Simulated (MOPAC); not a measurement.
# CH3BFO (SMILES CB([O])F): MNDOD

Aim: the adiabatic ionisation energy of CH3BFO at MNDOD, from 2 runs. 

The calculation is run with MOPAC 23.2.5.

11 further runs of the same task are left out: 11 set aside as unsound or not needed.

## 1. The system as given

The species is CH3BFO (7 atoms), meant as a doublet with charge 0. As SMILES, `CB([O])F`. All atoms were displaced at random from a relaxed shape. The run starts from this shape.

Bond lengths: C1–B2 1.552 Å, B2–O3 1.330 Å, B2–F4 1.336 Å, C1–H5 1.115 Å, C1–H6 1.106 Å, C1–H7 1.082 Å. Angles: C1–B2–O3 118.4°, C1–B2–F4 122.2°, O3–B2–F4 119.4°, B2–C1–H5 113.8°, B2–C1–H6 109.2°, B2–C1–H7 110.2°, H5–C1–H6 107.0°, H5–C1–H7 109.1°, H6–C1–H7 107.2°.

## 2. A structure relaxation at MNDOD

Input file calc.mop:

```
mullik uhf bonds cycles=300 gnorm=0.05 disp mndod threads=1 aux(precision=6)
job CH3BFO

C -0.143742 1 0.652022 1 -0.108412 1
B 0.183162 1 -0.846627 1 0.127830 1
O 0.731002 1 -1.199414 1 1.286869 1
F -0.065181 1 -1.782563 1 -0.793264 1
H 0.123279 1 1.311441 1 0.749759 1
H 0.424646 1 1.014928 1 -0.984721 1
H -1.194097 1 0.774354 1 -0.335905 1
```

Started as:

```
$ mopac calc.mop
```

calc.out, cut to the lines that bear on the results:

```text
MOPAC v23.2.5
MNDOD CALCULATION RESULTS
[...]
 *  GNORM      - EXIT WHEN GRADIENT NORM DROPS BELOW 0.050
[...]
           Empirical Formula: C H3 O B F  =     7 atoms
      MOLECULAR POINT GROUP   :   Cs
[...]
 CYCLE:     1 TIME:   0.004 TIME LEFT:  2.00D  GRAD.:    61.567 HEAT: -124.5089
[...]
 CYCLE:    18 TIME:   0.000 TIME LEFT:  2.00D  GRAD.:     0.048 HEAT: -126.1983
[...]
     SCF FIELD WAS ACHIEVED
[...]
                              SUM =       -126.19834 KCAL/MOL = FINAL HEAT OF FORMATION
          TOTAL ENERGY            =      -1044.03452 EV
          ELECTRONIC ENERGY       =      -2367.34089 EV
          CORE-CORE REPULSION     =       1323.30637 EV
          COSMO AREA              =         92.19 SQUARE ANGSTROMS
          COSMO VOLUME            =         74.37 CUBIC ANGSTROMS
          GRADIENT NORM           =          0.04796          =       0.01813 PER ATOM
          IONIZATION POTENTIAL    =         12.985227 EV
          ALPHA SOMO LUMO (EV)    =        -12.985  1.405
          BETA  SOMO LUMO (EV)    =        -13.278 -1.512
          NO. OF ALPHA ELECTRONS  =         12
          NO. OF BETA  ELECTRONS  =         11
          MOLECULAR WEIGHT        =         60.8425         POINT GROUP:  Cs
[...]
                             CARTESIAN COORDINATES
   1    C       -0.148806278     0.689100030    -0.128847427
   2    B        0.184493069    -0.839418031     0.127065387
   3    O        0.735147826    -1.251651405     1.284688957
   4    F       -0.053212904    -1.785505068    -0.765497793
   5    H        0.107081720     1.328331005     0.737043492
   6    H        0.423637172     1.044215532    -1.009450170
   7    H       -1.232246336     0.797469661    -0.337275517
           Empirical Formula: C H3 O B F  =     7 atoms
      MOLECULAR POINT GROUP   :   Cs
[...]
              NET ATOMIC CHARGES AND DIPOLE CONTRIBUTIONS
  ATOM NO.   TYPE          CHARGE      No. of ELECS.   s-Pop       p-Pop
    1          C           0.046524        3.9535     1.21050     2.74298
    2          B           0.112837        2.8872     1.10675     1.78041
    3          O          -0.044369        6.0444     1.88457     4.15980
    4          F          -0.171348        7.1713     1.82939     5.34196
    5          H           0.012885        0.9871     0.98711
    6          H           0.021804        0.9782     0.97820
    7          H           0.021666        0.9783     0.97833
 DIPOLE           X         Y         Z       TOTAL
 POINT-CHG.    -0.123     1.710     0.301     1.740
 HYBRID        -0.102    -0.110    -0.280     0.317
 SUM           -0.225     1.599     0.021     1.615
[...]
                    (S**2)  =    0.753525
[...]
 * JOB ENDED NORMALLY *
[...]
```

It took 0.06 s on 1 thread of Arm Neoverse V2, shared host.

The path in brief:

| step | energy from the first frame kept (eV) | largest force (eV/Å) |
| --- | --- | --- |
| 0 | 0.0000 | 1.4021 |
| 1 | -0.0124 | 2.4504 |
| 2 | -0.0498 | 0.9192 |
| 3 | -0.0604 | 0.5656 |
| 4 | -0.0637 | 0.7036 |
| 5 | -0.0702 | 0.2450 |
| 6 | -0.0713 | 0.2656 |
| 7 | -0.0718 | 0.1877 |
| 8 | -0.0728 | 0.0923 |
| 9 | -0.0731 | 0.0485 |
| 10 | -0.0732 | 0.0386 |
| 11 | -0.0732 | 0.0264 |
| 12 | -0.0733 | 0.0078 |
| 13 | -0.0733 | 0.0057 |
| 14 | -0.0733 | 0.0035 |
| 15 | -0.0733 | 0.0030 |
| 16 | -0.0733 | 0.0019 |
| 17 | -0.0733 | 0.0013 |

After the run. Bond lengths: C1–B2 1.585 Å, B2–O3 1.347 Å, B2–F4 1.322 Å, C1–H5 1.106 Å, C1–H6 1.109 Å, C1–H7 1.109 Å. Angles: C1–B2–O3 121.3°, C1–B2–F4 122.9°, O3–B2–F4 115.8°, B2–C1–H5 112.5°, B2–C1–H6 109.2°, B2–C1–H7 109.3°, H5–C1–H6 108.5°, H5–C1–H7 108.5°, H6–C1–H7 108.9°.

## 3. The singlet cation: a geometry optimisation at MNDOD

Input file calc.mop:

```
disp cycles=300 gnorm=0.05 charge=1 mndod aux(precision=9) threads=1
CH3BFO optimise

C     -0.148806 +1     0.689100 +1    -0.128847 +1
B      0.184493 +1    -0.839418 +1     0.127065 +1
O      0.735148 +1    -1.251651 +1     1.284689 +1
F     -0.053213 +1    -1.785505 +1    -0.765498 +1
H      0.107082 +1     1.328331 +1     0.737043 +1
H      0.423637 +1     1.044216 +1    -1.009450 +1
H     -1.232246 +1     0.797470 +1    -0.337276 +1
```

Started as:

```
$ mopac calc.mop
```

calc.out, cut to the lines that bear on the results:

```text
MOPAC v23.2.5
MNDOD CALCULATION RESULTS
[...]
 *  GNORM      - EXIT WHEN GRADIENT NORM DROPS BELOW 0.050
[...]
           Empirical Formula: C H3 O B F  =     7 atoms
      MOLECULAR POINT GROUP   :   Cs
[...]
 CYCLE:     1 TIME:   0.004 TIME LEFT:  2.00D  GRAD.:   154.989 HEAT:  176.8193
[...]
 CYCLE:   117 TIME:   0.004 TIME LEFT:  2.00D  GRAD.:     0.037 HEAT:  94.88708
[...]
     SCF FIELD WAS ACHIEVED
[...]
                              SUM =         94.88708 KCAL/MOL = FINAL HEAT OF FORMATION
          TOTAL ENERGY            =      -1034.44754 EV
          ELECTRONIC ENERGY       =      -2176.13334 EV
          CORE-CORE REPULSION     =       1141.68580 EV
          COSMO AREA              =        109.28 SQUARE ANGSTROMS
          COSMO VOLUME            =         85.77 CUBIC ANGSTROMS
          GRADIENT NORM           =          0.03675          =       0.01389 PER ATOM
          IONIZATION POTENTIAL    =         17.862104 EV
          HOMO LUMO ENERGIES (EV) =        -17.862 -8.590
          NO. OF FILLED LEVELS    =         11
          MOLECULAR WEIGHT        =         60.8425         POINT GROUP:  C3v
[...]
              NET ATOMIC CHARGES AND DIPOLE CONTRIBUTIONS
  ATOM NO.   TYPE          CHARGE      No. of ELECS.   s-Pop       p-Pop
    1          C           0.670668        3.3293     1.34737     1.98196
    2          B           0.354115        2.6459     0.98068     1.66520
    3          O          -0.308901        6.3089     1.84177     4.46713
    4          F          -0.041904        7.0419     1.81181     5.23010
    5          H           0.108691        0.8913     0.89131
    6          H           0.108676        0.8913     0.89132
    7          H           0.108657        0.8913     0.89134
 DIPOLE           X         Y         Z       TOTAL
 POINT-CHG.    -1.510    13.042     0.698    13.148
 HYBRID         0.062    -0.533    -0.029     0.537
 SUM           -1.448    12.509     0.669    12.611
[...]
 * JOB ENDED NORMALLY *
[...]
```

Wall time 0.24 s (1 thread of Arm Neoverse V2, shared host).

The path in brief:

| step | energy from the first frame kept (eV) | largest force (eV/Å) |
| --- | --- | --- |
| 0 | 0.0000 | 5.1472 |
| 5 | -2.0117 | 1.9678 |
| 10 | -2.5893 | 2.2254 |
| 15 | -3.1308 | 1.0863 |
| 20 | -3.2572 | 0.2990 |
| 25 | -3.2776 | 0.4468 |
| 30 | -3.2995 | 1.7258 |
| 35 | -3.3827 | 1.1289 |
| 40 | -3.4308 | 0.3204 |
| 45 | -3.5032 | 0.2861 |
| 50 | -3.5140 | 0.4161 |
| 55 | -3.5336 | 0.4221 |
| 60 | -3.5448 | 0.3348 |
| 65 | -3.5508 | 0.0805 |
| 70 | -3.5525 | 0.0419 |
| 75 | -3.5528 | 0.0142 |
| 80 | -3.5528 | 0.0073 |
| 85 | -3.5529 | 0.0043 |
| 90 | -3.5527 | 0.0139 |
| 95 | -3.5529 | 0.0087 |
| 100 | -3.5529 | 0.0585 |
| 105 | -3.5529 | 0.0060 |
| 110 | -3.5529 | 0.0035 |
| 115 | -3.5529 | 0.0015 |
| 116 | -3.5529 | 0.0008 |

After the run. Bond lengths: B2–O3 1.196 Å, B2–F4 1.269 Å, C1–H5 1.091 Å, C1–H6 1.091 Å, C1–H7 1.091 Å. Angles: O3–B2–F4 180.0°, H5–C1–H6 120.0°, H5–C1–H7 120.0°, H6–C1–H7 120.0°.

## 4. Summary of results

At MNDOD:

| quantity | value |
| --- | --- |
| run 1, MNDOD: total energy at the end | -38.36756 Eh |
| run 1, MNDOD: dipole moment | 1.62 D |
| run 1, MNDOD: HOMO energy (over α and β) | -12.98 eV |
| run 1, MNDOD: LUMO energy (over α and β) | -1.51 eV |
| run 1, MNDOD: heat of formation | -126.2 kcal/mol |
| run 1, MNDOD: ⟨S²⟩ | 0.754 |
| singlet cation: total energy at the end | -38.01525 Eh |
| singlet cation: HOMO energy | -17.86 eV |
| singlet cation: LUMO energy | -8.59 eV |
| singlet cation: HOMO–LUMO gap | 9.27 eV |
| singlet cation: heat of formation | 94.9 kcal/mol |
| adiabatic ionisation energy (to the singlet cation, no zero-point term) | 9.587 eV |

In words: The adiabatic ionisation energy (to the singlet cation, no zero-point term) is 9.59 eV (925 kJ/mol). The second species lost a bond as it relaxed, so this leads to another structure. The optimisation (run 1, MNDOD) took 17 steps and changed the energy by -0.073 eV. Mulliken charges (run 1, MNDOD) run from -0.25 on F4 to +0.29 on B2. The optimisation (singlet cation) took 116 steps and changed the energy by -3.553 eV. Bonds broke or formed on the way.
